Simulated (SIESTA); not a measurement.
BIr:

```
CELL_PARAMETERS angstrom
2.73593 0.00000 0.00000
0.00000 2.73593 0.00000
0.00000 0.00000 2.73593
ATOMIC_POSITIONS crystal
B 0.50000 0.50000 0.50000
Ir 0.00000 0.00000 0.00000
```

The cell was built by a generator and needn't be a form met in nature.

```yaml
Program: SIESTA 5.4.2
Task: single point
Functional: PBE
Potentials_or_basis: PseudoDojo 0.4 standard (PBE files)
Basis: DZP (energy shift 0.003 Ry; two zetas on semicore shells)
Grid_cutoff: 800 Ry
Energy_shift: 0.003 Ry
k_mesh: 10 × 10 × 10
Occupations: fermi-dirac, width 0.05 eV
Spin: no spin polarisation
```

On this cell: pressure 3.8 GPa; largest force zero by symmetry; band gap on the k mesh none (metal or under the smearing width).

The same run follows on a disturbed copy (atoms moved at random, drawn with an rms of 0.05 Å):

```
CELL_PARAMETERS angstrom
2.73593 0.00000 0.00000
0.00000 2.73593 0.00000
0.00000 0.00000 2.73593
ATOMIC_POSITIONS crystal
B 0.50365 0.51028 0.49086
Ir 0.99106 0.01194 0.98234
```

Problem. What changes?

Solution. The energy (extrapolated to zero smearing) moves by -0.9 meV/atom; pressure 3.8 GPa; largest force 0.084 eV/Å; band gap on the k mesh none (metal or under the smearing width).

Forces in eV/Å, atoms in the order of the input:
```
B    0.068 -0.009  0.049
Ir  -0.067  0.009 -0.046
```

Stress tensor (GPa, compression positive):
```
 3.75 -0.04  0.12
-0.04  3.73 -0.03
 0.12 -0.03  3.81
```

Caveats: short orbitals over semicore shells can move pressures by several GPa; the valence orbitals were made in a potential fitted to the semicore shell under them, which widens gaps by tenths of an eV or more; the basis of atomic orbitals isn't converged, which shifts pressures, moduli and gaps.

Cost: of two timed runs behind this (PBE single point; inputs of 2 atoms), the shorter needed 2.3 min of wall time and the longer 2.6 min, on one thread of AMD EPYC 7R43 (Zen 3). Launch command: `siesta < BIr.fdf > BIr.out 2>&1`. The hosts were shared with other jobs, which can slow a run.
